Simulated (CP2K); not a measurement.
# CH7AlOSi (SMILES [CH3][AlH][O][SiH3]) at GFN1-xTB

Aim: the vertical ionisation energy of CH7AlOSi at GFN1-xTB, from 2 runs. 

The calculation is run with CP2K 2026.2.

6 further runs of the same task are left out: 3 that didn't finish, 3 set aside as unsound or not needed.

## Step 1: Starting point

CH7AlOSi has 11 atoms, charge 0, and is taken as a singlet. As SMILES, `[CH3][AlH][O][SiH3]`. The coordinates come from a PBE0-D4/def2-TZVP relaxation. This is one conformer, not always the lowest.

Bond lengths: C1–Al2 1.942 Å, Al2–O3 1.688 Å, O3–Si4 1.621 Å, C1–H5 1.093 Å, C1–H6 1.096 Å, C1–H7 1.094 Å, Al2–H8 1.582 Å, Si4–H9 1.488 Å, Si4–H10 1.489 Å, Si4–H11 1.488 Å. Some angles: C1–Al2–O3 119.8°, Al2–O3–Si4 169.7°, C1–Al2–H8 124.0°, O3–Al2–H8 116.2°, Al2–C1–H5 112.4°, Al2–C1–H6 110.3°, Al2–C1–H7 111.7°, O3–Si4–H9 110.1°, O3–Si4–H10 110.8°, O3–Si4–H11 110.2°.

## Step 2: A single-point energy at GFN1-xTB

molecule.xyz reads:

```xyz
11

C     -1.516100     1.536800    -0.427400
Al    -1.148200    -0.171900     0.419400
O      0.407500    -0.823300     0.350400
Si     1.960700    -1.220800     0.113400
H     -0.796600     1.774200    -1.214900
H     -1.467000     2.345400     0.310900
H     -2.521600     1.566500    -0.857000
H     -2.226500    -1.018100     1.209700
H      2.731500    -1.046600     1.374000
H      2.573500    -0.359900    -0.936300
H      2.068100    -2.639400    -0.321500
```

job.inp reads:

```
&GLOBAL
   PROJECT_NAME job
   RUN_TYPE ENERGY
   PRINT_LEVEL MEDIUM
&END GLOBAL

&FORCE_EVAL
   METHOD QUICKSTEP
   &DFT
      # Quickstep
      &QS
         METHOD XTB
         EPS_DEFAULT 1.0E-10
         &XTB
            GFN_TYPE 1
            CHECK_ATOMIC_CHARGES F
         &END XTB
      &END QS
      # no periodic images
      &POISSON
         PERIODIC NONE
         POISSON_SOLVER ANALYTIC
      &END POISSON
      &SCF
         SCF_GUESS ATOMIC
         EPS_SCF 1.0E-06
         MAX_SCF 40
         &OT
            MINIMIZER DIIS
            PRECONDITIONER FULL_ALL
         &END OT
         &OUTER_SCF
            EPS_SCF 1.0E-06
            MAX_SCF 10
         &END OUTER_SCF
      &END SCF
      &PRINT
         &MOMENTS
            PERIODIC F
            REFERENCE COM
            MAX_MOMENT 1
         &END MOMENTS
         &MO_CUBES
            NLUMO 5
            NHOMO -1
            WRITE_CUBE F
         &END MO_CUBES
         &HIRSHFELD OFF
         &END HIRSHFELD
      &END PRINT
   &END DFT
   &SUBSYS
      # box in angstrom
      &CELL
         ABC 21.3 21 18.6
         PERIODIC NONE
      &END CELL
      &TOPOLOGY
         COORD_FILE_NAME molecule.xyz
         COORD_FILE_FORMAT XYZ
         &CENTER_COORDINATES
         &END CENTER_COORDINATES
      &END TOPOLOGY
   &END SUBSYS
&END FORCE_EVAL
```

Launch:

```sh
OMP_NUM_THREADS=1 cp2k.psmp -i job.inp > job.out 2>&1
```

Log:

```text
CP2K| version string:                                       CP2K version 2026.2
[...]
 GLOBAL| Method name                                                        CP2K
[...]
 GLOBAL| Run type                                                         ENERGY
[...]
                             - Atoms:                                         11
[...]
                             - Spherical basis functions:                     40
[...]
 Number of electrons:                                                         24
[...]
     1 OT DIIS     0.15E+00    0.0     0.10498262       -13.7171395641 -1.37E+01
[...]
    14 OT DIIS     0.15E+00    0.0     0.00000084       -13.8679437543 -5.14E-11
  *** SCF run converged in    14 steps ***
[...]
 TB_DIPOLE| Moment [Debye]         -1.34639438       1.28421577      -0.33778228
 TB_DIPOLE| Derivative [a.u.]       0.00000000       0.00000000       0.00000000
[...]
 ENERGY| Total FORCE_EVAL ( QS ) energy [hartree]            -13.867943754309469
[...]
```

Wall time 0.5 s (1 thread of Arm Neoverse V1, shared host); peak memory 0.15 GiB.

## Step 3: The doublet cation at the same level

molecule.xyz is that of step 2.

gas.inp reads:

```
&GLOBAL
   PROJECT gas
   RUN_TYPE ENERGY
   PRINT_LEVEL MEDIUM
&END GLOBAL

&FORCE_EVAL
   METHOD QUICKSTEP
   &DFT
      CHARGE 1
      MULTIPLICITY 2
      UKS T
      &QS
         METHOD XTB
         EPS_DEFAULT 1.0E-10
         &XTB
            GFN_TYPE 1
            CHECK_ATOMIC_CHARGES F
         &END XTB
      &END QS
      &POISSON
         PERIODIC NONE
         POISSON_SOLVER ANALYTIC
      &END POISSON
      &SCF
         SCF_GUESS ATOMIC
         EPS_SCF 1.0E-06
         MAX_SCF 40
         &OT ON
            MINIMIZER DIIS
            PRECONDITIONER FULL_ALL
         &END OT
         &OUTER_SCF
            EPS_SCF 1.0E-06
            MAX_SCF 10
         &END OUTER_SCF
      &END SCF
      &PRINT
         &MOMENTS
            PERIODIC F
            REFERENCE COM
            MAX_MOMENT 1
         &END MOMENTS
         &MO_CUBES
            NLUMO 5
            NHOMO -1
            WRITE_CUBE F
         &END MO_CUBES
         &HIRSHFELD OFF
         &END HIRSHFELD
      &END PRINT
   &END DFT
   &SUBSYS
      &CELL
         ABC [angstrom] 21.3 21 18.6
         PERIODIC NONE
      &END CELL
      &TOPOLOGY
         COORD_FILE_NAME molecule.xyz
         COORD_FILE_FORMAT XYZ
         &CENTER_COORDINATES
         &END CENTER_COORDINATES
      &END TOPOLOGY
   &END SUBSYS
&END FORCE_EVAL
```

Launch:

```sh
OMP_NUM_THREADS=1 cp2k.psmp gas.inp > gas.out
```

Log:

```text
CP2K| version string:                                       CP2K version 2026.2
[...]
 GLOBAL| Method name                                                        CP2K
[...]
 GLOBAL| Run type                                                         ENERGY
[...]
                             - Atoms:                                         11
[...]
                             - Spherical basis functions:                     40
[...]
 Number of electrons:                                                         12
[...]
     1 OT DIIS     0.15E+00    0.0     0.05891354       -13.1512054939 -1.32E+01
[...]
    25 OT DIIS     0.15E+00    0.0     0.00000063       -13.3475152527 -7.12E-10
  *** SCF run converged in    25 steps ***
[...]
 TB_DIPOLE| Moment [Debye]         -1.25679837       1.49002692      -0.90365647
 TB_DIPOLE| Derivative [a.u.]       0.00000000       0.00000000       0.00000000
[...]
 ENERGY| Total FORCE_EVAL ( QS ) energy [hartree]            -13.347515252680337
[...]
```

Run time: 0.81 s. Hardware: 1 thread of Arm Neoverse V1, shared host; peak memory 0.15 GiB.

## Step 4: What came out

At GFN1-xTB:

| quantity | value |
| --- | --- |
| singlet CH7AlOSi: total energy | -13.86794 Eh |
| singlet CH7AlOSi: dipole moment (from atomic charges alone) | 1.89 D |
| singlet CH7AlOSi: HOMO energy | -11.59 eV |
| singlet CH7AlOSi: dispersion energy | -7.84 kJ/mol |
| doublet cation: total energy | -13.34752 Eh |
| doublet cation: HOMO energy (highest over α and β) | -16.56 eV |
| doublet cation: dispersion energy | -7.84 kJ/mol |
| vertical ionisation energy (to the doublet cation) | 14.162 eV |

What this shows: The vertical ionisation energy comes to 14.16 eV (1366 kJ/mol). No empirical shift is applied, and without it xTB methods put this difference several eV too high. The dipole (singlet CH7AlOSi) comes from point charges on the atoms alone, without atomic dipoles, so it is partial.
